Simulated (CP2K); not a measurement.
# BH2I (SMILES BI) at GFN2-xTB

What is the energy change on altering one bond length of BH2I at GFN2-xTB? 

The calculation is run with CP2K 2026.2.

1 further run of the same task is left out (set aside as unsound or not needed).

**1. The system as given**

BH2I: 4 atoms, total charge 0, spin state singlet. As SMILES, `BI`. Geometry: relaxed at GFN2-xTB.

Bond lengths: B1–I2 2.077 Å, B1–H3 1.166 Å, B1–H4 1.166 Å. Angles: I2–B1–H3 119.3°, I2–B1–H4 119.2°, H3–B1–H4 121.5°.

**2. The energy at GFN2-xTB**

File molecule.inp:

```
&GLOBAL
    PROJECT molecule
    RUN_TYPE ENERGY
    PRINT_LEVEL MEDIUM
&END GLOBAL

&FORCE_EVAL
    METHOD Quickstep
    &DFT
        CHARGE 0
        MULTIPLICITY 1
        &QS
            METHOD XTB
            EPS_DEFAULT 1.0E-10
            &XTB
                GFN_TYPE TBLITE
                &TBLITE
                    METHOD GFN2
                &END TBLITE
                CHECK_ATOMIC_CHARGES F
            &END XTB
        &END QS
        &POISSON
            PERIODIC NONE
            POISSON_SOLVER ANALYTIC
        &END POISSON
        &SCF
            SCF_GUESS ATOMIC
            EPS_SCF 1.0E-07
            MAX_SCF 150
            ADDED_MOS 2
            &DIAGONALIZATION
                ALGORITHM STANDARD
            &END DIAGONALIZATION
            &MIXING
                METHOD DIRECT_P_MIXING
                ALPHA 0.4
            &END MIXING
        &END SCF
        &PRINT
            &MOMENTS
                PERIODIC F
                REFERENCE COM
                MAX_MOMENT 1
            &END MOMENTS
            &MO ON
                ENERGIES T
                OCCUPATION_NUMBERS T
                NDIGITS 6
                &EACH
                    QS_SCF 0
                &END EACH
                ADD_LAST NUMERIC
            &END MO
            &HIRSHFELD OFF
            &END HIRSHFELD
        &END PRINT
    &END DFT
    ! atoms, cell and kinds
    &SUBSYS
        &CELL
            ABC [angstrom] 10.7 9.5 9.7
            PERIODIC NONE
        &END CELL
        &COORD
            UNIT bohr
            B     -0.3752618     0.0732269    -0.2251042
            I      2.9886208    -0.6807927     1.6506191
            H     -2.1553460    -1.1472716     0.2218727
            H     -0.4580129     1.7548375    -1.6473876
        &END COORD
        &TOPOLOGY
            &CENTER_COORDINATES
            &END CENTER_COORDINATES
        &END TOPOLOGY
    &END SUBSYS
&END FORCE_EVAL
```

Started as:

```bash
$ OMP_NUM_THREADS=1 cp2k.psmp -i molecule.inp > molecule.out 2>&1
```

The program printed, cut to the lines that bear on the results:

```text
CP2K| version string:                                       CP2K version 2026.2
[...]
 GLOBAL| Method name                                                        CP2K
[...]
 GLOBAL| Run type                                                         ENERGY
[...]
                             - Atoms:                                          4
[...]
                             - Spherical basis functions:                     15
[...]
 Number of electrons:                                                         12
[...]
  *** SCF run converged in    20 steps ***
[...]
  Fermi energy:                                                -0.32959153921007
[...]
 TB_DIPOLE| Moment [Debye]         -0.72976019       0.15397780      -0.42039195
 TB_DIPOLE| Derivative [a.u.]       0.00000000       0.00000000       0.00000000
[...]
 ENERGY| Total FORCE_EVAL ( QS ) energy [hartree]             -6.089551971433561
[...]
```

Run time: 1.2 s. Hardware: 1 thread of AMD EPYC 7R43 (Zen 3), shared host; peak memory 0.18 GiB.

**3. The distorted shape at the same level**

File molecule.inp:

```
&GLOBAL
  PROJECT molecule
  RUN_TYPE ENERGY
  PRINT_LEVEL MEDIUM
&END GLOBAL
&FORCE_EVAL
  METHOD QUICKSTEP
  &DFT
    &QS
      METHOD XTB
      EPS_DEFAULT 1.0E-10
      &XTB
        GFN_TYPE TBLITE
        &TBLITE
          METHOD GFN2
        &END TBLITE
        CHECK_ATOMIC_CHARGES F
      &END XTB
    &END QS
    &POISSON
      PERIODIC NONE
      POISSON_SOLVER ANALYTIC
    &END POISSON
    &SCF
      SCF_GUESS ATOMIC
      EPS_SCF 1.0E-07
      MAX_SCF 150
      ADDED_MOS 2
      &DIAGONALIZATION
        ALGORITHM STANDARD
      &END DIAGONALIZATION
      &MIXING
        METHOD DIRECT_P_MIXING
        ALPHA 0.4
      &END MIXING
    &END SCF
    &PRINT
      &MOMENTS
        PERIODIC F
        REFERENCE COM
        MAX_MOMENT 1
      &END MOMENTS
      &MO ON
        ENERGIES T
        OCCUPATION_NUMBERS T
        NDIGITS 6
        &EACH
          QS_SCF 0
        &END EACH
        ADD_LAST NUMERIC
      &END MO
      &HIRSHFELD OFF
      &END HIRSHFELD
    &END PRINT
  &END DFT
  &SUBSYS
    &CELL
      ABC 11.3 9.5 10.1
      PERIODIC NONE
    &END CELL
    &COORD
      UNIT bohr
      B     -1.5526179     0.3371328    -0.8816064
      I      2.9886208    -0.6807927     1.6506191
      H     -3.3327021    -0.8833657    -0.4346294
      H     -1.6353690     2.0187434    -2.3038898
    &END COORD
    &TOPOLOGY
      &CENTER_COORDINATES
      &END CENTER_COORDINATES
    &END TOPOLOGY
  &END SUBSYS
&END FORCE_EVAL
```

Started as:

```bash
$ OMP_NUM_THREADS=1 cp2k.psmp -i molecule.inp > molecule.out 2>&1
```

The program printed, cut to the lines that bear on the results:

```text
CP2K| version string:                                       CP2K version 2026.2
[...]
 GLOBAL| Method name                                                        CP2K
[...]
 GLOBAL| Run type                                                         ENERGY
[...]
                             - Atoms:                                          4
[...]
                             - Spherical basis functions:                     15
[...]
 Number of electrons:                                                         12
[...]
  *** SCF run converged in    25 steps ***
[...]
  Fermi energy:                                                -0.36752707847918
[...]
 TB_DIPOLE| Moment [Debye]         -2.63051180       0.58586762      -1.47206472
 TB_DIPOLE| Derivative [a.u.]       0.00000000       0.00000000       0.00000000
[...]
 ENERGY| Total FORCE_EVAL ( QS ) energy [hartree]             -6.021776577137289
[...]
```

It took 1.2 s on 1 thread of AMD EPYC 7R43 (Zen 3), shared host; peak memory 0.18 GiB.

**4. What came out**

At GFN2-xTB:

| quantity | value |
| --- | --- |
| first shape: total energy | -6.08955 Eh |
| first shape: dipole moment (from atomic charges alone) | 0.86 D |
| first shape: HOMO energy | -11.41 eV |
| first shape: LUMO energy | -8.05 eV |
| first shape: HOMO–LUMO gap | 3.36 eV |
| distorted shape: total energy | -6.02178 Eh |
| distorted shape: dipole moment (from atomic charges alone) | 3.07 D |
| distorted shape: HOMO energy | -10.80 eV |
| distorted shape: LUMO energy | -9.21 eV |
| distorted shape: HOMO–LUMO gap | 1.59 eV |
| energy change with the B1–I2 bond stretched from 2.077 to 2.804 Å | 1.844 eV |

**Reading.** With the B1–I2 bond stretched from 2.077 to 2.804 Å the energy rises by 1.84 eV (43 kcal/mol). The dipole (first shape) comes from point charges on the atoms alone, without atomic dipoles, so it is partial. The dipole (distorted shape) comes from point charges on the atoms alone, without atomic dipoles, so it is partial.
